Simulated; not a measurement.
# LaHg (210): surface energy and levels, part 2 of 2

This session takes LaHg and sets out to cut the (210) surface, relax it and get its surface energy and levels.

DFT PBE, scalar-relativistic, plane waves, PAW. The steps go on from the part before.

## Step 5: Relaxing the (210) slab

Input file input.yaml:

```yaml
crystal:
  lattice:
    - [3.9147911323, 0.0, 0.0]
    - [0.0, 8.7537390896, 0.0]
    - [0.0, 0.0, 25.5044869075]
  atoms:
    - { symbol: Hg, position: [0.5, 0.7, 0.2940659041] }
    - { symbol: La, position: [0.0, 0.4, 0.3283882534] }
    - { symbol: Hg, position: [0.5, 0.1, 0.3627106027] }
    - { symbol: La, position: [0.0, 0.8, 0.397032952] }
    - { symbol: Hg, position: [0.5, 0.5, 0.4313553014] }
    - { symbol: La, position: [0.0, 0.2, 0.4656776507] }
    - { symbol: Hg, position: [0.5, 0.9, 0.5] }
    - { symbol: La, position: [0.0, 0.6, 0.5343223493] }
    - { symbol: Hg, position: [0.5, 0.3, 0.5686446986] }
    - { symbol: La, position: [0.0, 0.0, 0.602967048] }
    - { symbol: Hg, position: [0.5, 0.7, 0.6372893973] }
    - { symbol: La, position: [0.0, 0.4, 0.6716117466] }
    - { symbol: Hg, position: [0.5, 0.1, 0.7059340959] }
basis:
  ecutwfc: 420
kpoints:
  mp_grid: { grid: [9, 4, 1] }
hamiltonian:
  xc: pbe
scf:
  occupations: { method: gaussian, width: 0.1 }
output:
  forces: true
  eigenvalues: true
  write_density: true
  write_potential: true
  elf: true
  volumetric_format: npy
relax:
  adjacent_minimum: "off"
  f_tol: 0.02
  max_steps: 60
efield:
  axis: 3
  dipole_correction: true
  ramp_width: 0.04
```

Command:

```sh
$ dft run input.yaml --threads 4 --pin off --max-ram 10240MiB --backend cpu --events-out ev --progress --plain --runs-dir out
```

The program printed:

```text
Warning: RAYON_NUM_THREADS=4 ignored (pool sized by the plan → 4); use --threads N
Engine: dft, aarch64-unknown-linux-gnu
Pseudopotentials: kind: paw
Pseudopotential: Hg, paw, valence charge 20, recommended cutoff 420 eV (normal), Hg.paw
Pseudopotential: La, paw, valence charge 11, recommended cutoff 420 eV (normal), La.paw
Functional definition: PBE
  parameter kappa = 0.804
  parameter beta = 0.06672455060314922
  exchange = pbe_x(kappa = kappa, mu = beta*pi^2/3)
  correlation = pbe_c(beta = beta)
Crystal: 13 atoms, lattice volume = 874.015 Å³
Basis set: ecut = 420 eV, 17089 PW (Γ), exchange–correlation on 54×120×360 points (8 copies of the dense FFT grid, shifted against one another)
Bands: 124, of which v1, the nominal top of the filled ones, is band 103 counted from 1 (102 counted from 0)
Symmetry: 2 space group operations
k-points: 15 of 36 (time reversal used)
Non-local potential: Hg, projectors of the file, l = 0: 3, l = 1: 2, l = 2: 2, l = 3: 1
Non-local potential: La, projectors of the file, l = 0: 3, l = 1: 2, l = 2: 2, l = 3: 3
PAW form: soft (Blöchl's): semilocal exchange-correlation on the pseudo side does not see the compensation charge
PAW one-centre angular grid: Hg, 590 points (default); XC on 64 Gauss nodes
PAW one-centre angular grid: La, 590 points (default); XC on 64 Gauss nodes
Initial density: superposition of atomic densities (neutral atoms: chi_scale 0, normalization atom), corrected by the library's trained network
Initial wavefunctions: pseudopotential atomic-orbital guess
Functional: x = pbe(κ = 0.804, μ = 0.2195149727645171), c = pbe(β = 0.06672455060314922)
SCF iter   1: F=—  HF=-134198.113946 eV  |F-HF|=—  |Δ(HF+E_count)|=         —  Δρ=3.13e-3  dr2=6.93e-1  ethr=1.77e-3  p=0.000 e·Å  D=2.49e-14 V/Å  ΔV_dip=-0.00 eV  dr2_dipole=1.43e-6  V_vac-E_F(+/−)=3.20/3.20 eV  ⟨swp⟩=11.3  Hψ=9506  notcnv=0
efield: sawtooth ramp at fractional position 0.9800 (placed from the atoms, in the widest stretch of the axis that holds none; the zero of the levels goes with the place), width 0.0400; the density the first Hamiltonian is built on has a dipole p = 0.000 e·Å; the dipole correction subtracts the counter field D = 2.49e-14 V/Å, which shifts the + side's vacuum level by -0.00 eV against the − side's; the planar-averaged density in the ramp window peaks in size at 4.6e-6 e/Å³
preconditioner: auto → LDOS  [metal: Δε(μ)=0.003 eV  Ē_g=9.457 eV  σ=0.100 eV  W_gap=0.01  n_scr=134 (ndim 8)  ℏωp=14.8 eV  f_vac=0.501  D(μ)=19.23/eV (n_scr^D=114)  β→1.0]
SCF iter   2: F=—  HF=-134198.052955 eV  |F-HF|=—  |Δ(HF+E_count)|=   6.10e-2  Δρ=1.34e-3  dr2=5.64e-2  ethr=3.36e-4  p=-0.000 e·Å  D=-2.19e-5 V/Å  ΔV_dip=0.00 eV  dr2_dipole=1.50e-6  V_vac-E_F(+/−)=3.35/3.35 eV  ⟨swp⟩=3.5  Hψ=2561  notcnv=0  defer=161
SCF iter   3: F=—  HF=-134198.051982 eV  |F-HF|=—  |Δ(HF+E_count)|=   9.73e-4  Δρ=1.01e-3  dr2=1.45e-2  ethr=2.74e-5  p=-0.000 e·Å  D=-1.52e-6 V/Å  ΔV_dip=0.00 eV  dr2_dipole=3.03e-8  V_vac-E_F(+/−)=3.41/3.41 eV  ⟨swp⟩=4.1  Hψ=3186  notcnv=0  defer=161
SCF iter   4: F=—  HF=-134198.049566 eV  |F-HF|=—  |Δ(HF+E_count)|=   2.42e-3  Δρ=2.91e-4  dr2=1.60e-3  ethr=7.05e-6  p=-0.000 e·Å  D=-2.37e-6 V/Å  ΔV_dip=0.00 eV  dr2_dipole=3.28e-9  V_vac-E_F(+/−)=3.42/3.42 eV  ⟨swp⟩=2.7  Hψ=3434  notcnv=0  defer=165
SCF iter   5: F=—  HF=-134198.049050 eV  |F-HF|=—  |Δ(HF+E_count)|=   5.16e-4  Δρ=1.21e-4  dr2=2.26e-4  ethr=7.77e-7  p=-0.000 e·Å  D=-7.54e-7 V/Å  ΔV_dip=0.00 eV  dr2_dipole=3.59e-13  V_vac-E_F(+/−)=3.42/3.42 eV  ⟨swp⟩=2.3  Hψ=3177  notcnv=0  defer=153
SCF iter   6: F=—  HF=-134198.049045 eV  |F-HF|=—  |Δ(HF+E_count)|=   4.94e-6  Δρ=4.07e-5  dr2=2.96e-5  ethr=1.10e-7  p=-0.000 e·Å  D=-2.09e-7 V/Å  ΔV_dip=0.00 eV  dr2_dipole=6.02e-11  V_vac-E_F(+/−)=3.43/3.43 eV  ⟨swp⟩=2.9  Hψ=2996  notcnv=0  defer=147
iter 7 did not close the SCF: its close was put off until two iterations running show no level that it waits for move by more than its bar (scf_convergence_deferred on its scf_iter line)
SCF iter   7: F=-134198.049044 eV  HF=-134198.049046 eV  |F-HF|=1.71e-6  |Δ(HF+E_count)|=   1.18e-6  Δρ=1.69e-5  dr2=3.75e-6  ethr=4.85e-9  p=-0.000 e·Å  D=-2.35e-8 V/Å  ΔV_dip=0.00 eV  dr2_dipole=2.27e-11  V_vac-E_F(+/−)=3.43/3.43 eV  ⟨swp⟩=33.9  Hψ=23753  notcnv=0
SCF iter   8: F=-134198.049046 eV  HF=-134198.049046 eV  |F-HF|=1.15e-7  |Δ(HF+E_count)|=   7.56e-8  Δρ=5.30e-6  dr2=4.07e-7  ethr=1.82e-9  p=-0.000 e·Å  D=-2.33e-8 V/Å  ΔV_dip=0.00 eV  dr2_dipole=1.03e-11  V_vac-E_F(+/−)=3.43/3.43 eV  ⟨swp⟩=14.7  Hψ=17116  notcnv=0
SCF 1 converged in 8 iterations: F = -134198.049046 eV  dr2 = 4.07e-7
relax step   1: F+E_penalty+E_count = -134198.04904600 eV  Δ(F+E_penalty+E_count) = +0.000e0 eV  max|allowed force component| = 2.824e-1 eV/Å  Δτ_max = 0.0000 Å  (8 SCF iters, dr2 threshold 1.00e-5 eV, accepted)
[... 13 lines left out ...]
relax step   2: F+E_penalty+E_count = -134198.12321266 eV  Δ(F+E_penalty+E_count) = -7.417e-2 eV  max|allowed force component| = 9.205e-2 eV/Å  Δτ_max = 0.1463 Å  (7 SCF iters, dr2 threshold 4.98e-6 eV, accepted)
[... 14 lines left out ...]
relax step   3: F+E_penalty+E_count = -134198.13406655 eV  Δ(F+E_penalty+E_count) = -1.085e-2 eV  max|allowed force component| = 4.409e-2 eV/Å  Δτ_max = 0.0507 Å  (9 SCF iters, dr2 threshold 5.30e-7 eV, accepted)
[... 10 lines left out ...]
relax step   4: F+E_penalty+E_count = -134198.13834282 eV  Δ(F+E_penalty+E_count) = -4.276e-3 eV  max|allowed force component| = 1.765e-2 eV/Å  Δτ_max = 0.0384 Å  (7 SCF iters, accepted)
[... 11 lines left out ...]
relax step   5: F+E_penalty+E_count = -134198.14128223 eV  Δ(F+E_penalty+E_count) = -2.939e-3 eV  max|allowed force component| = 1.079e-2 eV/Å  Δτ_max = 0.0538 Å  (8 SCF iters, accepted)
WARN: The output density's exchange-correlation potential varies sharply where the density is thin. Do not read a vacuum level from v_tot or v_xc, or from such a field of the output density. On a cell that repeats whose density bears no net charge and no dipole along the vacuum's axis use v_es (v_loc + v_h of the components); under efield.dipole_correction with no amplitude use v_es + v_field, which holds any external_charges[].barrier, or the levels of the report's work_function block, which leave it out; under a non-zero efield.amplitude the vacuum is tilted and has no level; on a cell that repeats and bears such a dipole with no correction it is tilted too, and efield.dipole_correction with no amplitude gives each side of its ramp a level where efield: is served; in a cell that repeats whose density bears a net charge (total_charge, or a fill off its count) it is curved and has none; of a slab under crystal.periodic whose density bears no net charge use v_es, which has a level on each side, short of where the two are joined; of another it falls or rises all the way out and has none; of a slab beside external_charges read slab_vacuum_level instead, which it has where they leave it neutral. The grid or the basis barely resolves most such structure, and the values can differ between equally converged runs; as a rule a tighter scf.convergence.dr2_threshold does not remove it. Where the density itself ripples (under the LDA too) a higher basis.ecutwfc lessens it. The files hold the spikes' plane waves up to the density's cutoff. Files: v_tot_of_output_density and the like, and their columns of v_z.tsv (output.write_potential); v_xc_of_output_density and the like, and their columns of v_comp_z.tsv (output.write_potential_components). Measured: with its Gaussian average of σ = 0.25 Å subtracted twice, the exchange-correlation potential is over 0.1 eV at 557 of the grid points where the equally averaged density (valence and model cores) is under 1e-3 e/Å³, and 0.521 eV at the most among them, at an averaged density of 5.0e-8 e/Å³. The input density's (outcome.potential() and, of a run that writes arrays, v_tot and v_xc) is over 0.1 eV, so measured, at 22 points of its own thin density, 0.119 eV at the most. See output.write_potential in the manual, Limitations
SCF converged after 8 iterations
Free energy (F): -134198.141282 eV
Harris-Foulkes:  -134198.141282 eV  (|F-HF|=8.27e-9)
Internal energy: -134198.040341 eV  (E = F + TS)
E sigma→0 (E₀):  -134198.090812 eV
Entropy (-TS):   -0.100941 eV (-7.765 meV/atom)
Fermi energy:    3.863764 eV
Dipole field:    D = 0.000000 V/Å  (p = 0.000000 e·Å, saw-weighted, corrected)
Work function:   Φ+ = 3.4975 eV   Φ− = 3.4975 eV
Levels:          The Fermi level and band energies are counted from a zero that moves with the ramp; work functions are not
--- Per-component energies (eV) ---
  E_band       = -5078.737821
  E_kinetic    = 5375.049682
  E_local      = -168403.560895  (includes V_loc(G=0)·N_el)
  E_nonlocal   = 1067.049690
  E_hartree    = 81536.690778
  E_xc         = -2378.719105
  E_vxc        = -2720.673063  (∫ρ·V_xc dr)
  E_paw        = -102105.660884  (= ΣΔE_a)
  E_vpaw       = -3469.983704  (= ΣTr[D̂ρ^β])
  E_aug_tail   = 0.006462  (compensation charges beyond the density's cutoff)
  E_efield     = 0.000000  (sawtooth field / dipole correction)
  E_vefield    = 0.000000  (∫n·V_field dr)
  E_ewald      = 50711.103932
  E_smearing   = -0.100941  (= −TS)
  E_closure    = -0.000000  (closes the sum)
  Σ components = -134198.141282   (vs F -134198.141282, Δ=0.00e0)
--- Forces (eV/Å), atoms counted from 1 ---
  atom   1  Hg     0.00000000    -0.00193506    -0.00865065
  atom   2  La     0.00000000    -0.00505028    -0.00182588
  atom   3  Hg     0.00000000     0.00082066     0.00463500
  atom   4  La     0.00000000     0.00930512     0.01012174
  atom   5  Hg     0.00000000    -0.01078989    -0.00281632
  atom   6  La     0.00000000    -0.00354886     0.00087095
  atom   7  Hg     0.00000000     0.00000004    -0.00000004
  atom   8  La     0.00000000     0.00354887    -0.00087106
  atom   9  Hg     0.00000000     0.01078988     0.00281618
  atom  10  La     0.00000000    -0.00930501    -0.01012175
  atom  11  Hg     0.00000000    -0.00082059    -0.00463503
  atom  12  La     0.00000000     0.00505023     0.00182599
  atom  13  Hg     0.00000000     0.00193490     0.00865087
  max |Σ_I F_I| component: 1.75e-8 eV/Å
--- Band table (eV; the first three rows and the last of 15) ---
  k-point 0: bands = ["-111.3938", "-111.3938", "-111.3897", "-111.3897", "-111.3370", "-111.3248", "-111.3248", "-59.8336", "-59.8336", "-59.8189", "-59.8189", "-59.8133", "-59.8133", "-59.7960", "-59.7960", "-59.7957", "-59.7957", "-59.7879", "-59.7879", "-59.7800", "-59.7800", "-59.7575", "-59.7543", "-59.7543", "-59.7543", "-59.7498", "-59.7369", "-59.7369", "-29.6508", "-29.6506", "-29.3701", "-29.3642", "-29.3108", "-29.2784", "-13.4983", "-13.4959", "-13.4660", "-13.4576", "-13.2961", "-13.1943", "-13.1558", "-13.0907", "-13.0540", "-13.0537", "-12.9927", "-12.9643", "-12.9002", "-12.8165", "-12.8124", "-12.7855", "-12.7495", "-12.7146", "-3.5454", "-3.5074", "-3.4919", "-3.4411", "-3.4322", "-3.3924", "-3.3873", "-3.3725", "-3.3701", "-3.3515", "-3.3433", "-3.3116", "-3.3013", "-3.2984", "-3.2976", "-3.2919", "-3.2712", "-3.2348", "-3.2170", "-3.2006", "-3.1804", "-3.1800", "-3.1782", "-3.1656", "-3.1583", "-3.1491", "-3.1469", "-3.1390", "-3.1260", "-3.1186", "-3.1077", "-3.1031", "-3.0884", "-3.0482", "-3.0160", "-2.6860", "-1.9863", "-1.0192", "-0.8772", "-0.7653", "-0.5612", "-0.5070", "1.6026", "2.4175", "2.6226", "2.6242", "3.2840", "3.6667", "3.7976", "3.8993", "3.9289", "4.0223", "4.0986", "4.2059", "4.4623", "4.4957", "4.5637", "4.5792", "4.7503", "4.8439", "4.8610", "4.8956", "4.9223", "4.9379", "4.9416", "4.9446", "4.9907", "5.0371", "5.0507", "5.0579", "5.0750", "5.0803"]
[... 3 lines left out ...]
--- Relaxed structure (5 steps of the walk, 5 accepted, 0 SCFs on fresh bases) ---
  F+E_penalty+E_count = -134198.14128223 eV   max|allowed force component| = 1.079e-2 eV/Å
  atoms:
    - { symbol: Hg, position: [0.49999999999999994, 0.6964322752645357, 0.2970900090547545] }
    - { symbol: La, position: [0.0, 0.4049742662878236, 0.3336223700854458] }
    - { symbol: Hg, position: [0.49999999999999994, 0.11245337936819318, 0.36663689699845925] }
    - { symbol: La, position: [0.0, 0.8151934730207321, 0.39518306075559473] }
    - { symbol: Hg, position: [0.49999999999999994, 0.5148199755652624, 0.4278069215471623] }
    - { symbol: La, position: [0.0, 0.20937731623779782, 0.4687476649284404] }
    - { symbol: Hg, position: [0.49999999999999994, 0.8999999938061323, 0.4999999972621446] }
    - { symbol: La, position: [0.0, 0.5906226846469421, 0.5312523401020439] }
    - { symbol: Hg, position: [0.49999999999999994, 0.28518002786088753, 0.5721930844563949] }
    - { symbol: La, position: [0.0, -0.015193483119651912, 0.6048169333585613] }
    - { symbol: Hg, position: [0.49999999999999994, 0.6875466227721588, 0.6333631072905425] }
    - { symbol: La, position: [0.0, 0.39502573988897166, 0.6663776328359708] }
    - { symbol: Hg, position: [0.49999999999999994, 0.10356772840021428, 0.7029099813244847] }
```

Wall time 7.3 min (4 threads of Arm Neoverse V1, shared host); peak memory 2.9 GiB.

Step by step:

| step | energy from step 1 (eV/cell) | largest force component (eV/Å) |
| --- | --- | --- |
| 1 | 0.0000 | 0.2824 |
| 2 | -0.0742 | 0.0921 |
| 3 | -0.0850 | 0.0441 |
| 4 | -0.0893 | 0.0176 |
| 5 | -0.0922 | 0.0108 |

Step 1 is the start.

Read from this run: work function 3.50 eV.

Plane-averaged electrostatic potential energy of an electron across the slab, counted from the Fermi level:

(z (Å), V (eV)): (1.70, 3.50), (2.27, 3.50), (2.55, 3.50), (3.12, 3.50), (3.40, 3.50), (3.97, 3.49), (4.53, 3.49), (4.82, 3.47), (5.38, 3.42), (5.67, 3.34), (6.23, 2.91), (6.80, 0.96), (7.08, -0.96), (7.65, -4.02), (7.93, -5.37), (8.50, -5.40), (8.78, -6.62), (9.35, -7.57), (9.92, -6.86), (10.20, -6.41), (10.77, -6.20), (11.05, -5.59), (11.62, -5.37), (12.19, -6.35), (12.47, -7.21), (13.04, -7.21), (13.32, -6.35), (13.89, -5.37), (14.45, -5.59), (14.74, -6.20), (15.30, -6.41), (15.59, -6.86), (16.15, -7.57), (16.72, -6.62), (17.00, -5.40), (17.57, -5.37), (17.85, -4.02), (18.42, -0.96), (18.70, 0.96), (19.27, 2.91), (19.84, 3.34), (20.12, 3.42), (20.69, 3.47), (20.97, 3.49), (21.54, 3.49), (22.10, 3.50), (22.39, 3.50), (22.95, 3.50), (23.24, 3.50), (23.80, 3.50)

Density in a lattice plane of the grid's cell (edges 8.75 and 25.50 Å, at 0.500 of the third edge), which holds Hg.

Ten even steps from ' ' (0.00 e/Å³) to '@' (14.66 e/Å³):
```
                
                
                
                
                
  @@            
          ::::  
    ..          
    --          
..            @@
        ==      
  ..    ::      
  **            
          --++  
                
                
                
                
                
                
```
Columns run along the first of these edges and rows up along the second, over one cell in 8 and 20 even steps from the bottom left corner. Atoms in the plane (fractional): Hg at (0.70, 0.30), Hg at (0.11, 0.37), Hg at (0.51, 0.43), Hg at (0.90, 0.50), Hg at (0.29, 0.57), Hg at (0.69, 0.63), Hg at (0.10, 0.70).

ELF in the same plane.

Ten even steps from ' ' (0.00) to '@' (0.70):
```
                
                
                
......          
======--::..  ..
++@@==::====--..
--------==****==
..==**==--++==--
==--**++--..====
++----====--==@@
==::..==##==--==
==**====**==::::
++##==::----==--
::==++::==####--
    ..::====++::
        ......  
                
                
                
                
```
Columns run along the first of these edges and rows up along the second, over one cell in 8 and 20 even steps from the bottom left corner. Atoms in the plane (fractional): Hg at (0.70, 0.30), Hg at (0.11, 0.37), Hg at (0.51, 0.43), Hg at (0.90, 0.50), Hg at (0.29, 0.57), Hg at (0.69, 0.63), Hg at (0.10, 0.70).

Both are smooth fields of the valence electrons: close to the nuclei they are not physical.

## Step 6: Surface energy and levels of (210)

|  | as cut | relaxed |
| --- | --- | --- |
| work function | 3.43 eV | 3.50 eV |
| dipole along +c (e·Å/cell) | 0.000 | 0.000 |

Spacings of the planes, from the bottom up:

```
plane  atoms  spacing to the next, as cut (Å)  relaxed (Å)  change (%)  rumpling (Å)
    1     Hg                            0.875        0.932        +6.4         0.000
    2     La                            0.875        0.842        -3.8         0.000
    3     Hg                            0.875        0.728       -16.8         0.000
    4     La                            0.875        0.832        -4.9         0.000
    5     Hg                            0.875        1.044       +19.3         0.000
    6     La                            0.875        0.797        -8.9         0.000
    7     Hg                            0.875        0.797        -8.9         0.000
    8     La                            0.875        1.044       +19.3         0.000
    9     Hg                            0.875        0.832        -4.9         0.000
   10     La                            0.875        0.728       -16.8         0.000
   11     Hg                            0.875        0.842        -3.8         0.000
   12     La                            0.875        0.932        +6.4         0.000
   13     Hg                                                                   0.000
```

## Step 7: What came out

This closing draws on all 2 parts.

```
                                quantity               value
          slab (210), cut with Hg on top  not stoichiometric
work function, (210), cut with Hg on top             3.50 eV
```

In words: On (210) the top spacing expands by 6.4 %, and relaxation gains 0.022 J/m² a face. Another spacing, gap 8 from the bottom, changes more, by +19.3 %. The slab's composition (La6Hg7) differs from the bulk's, so its surface energy depends on the chemical potentials and is not given. Inner planes relax by over 3 % too, so the slab is too thin to hold a bulk-like region. The runs treat Hg, La without spin-orbit coupling.
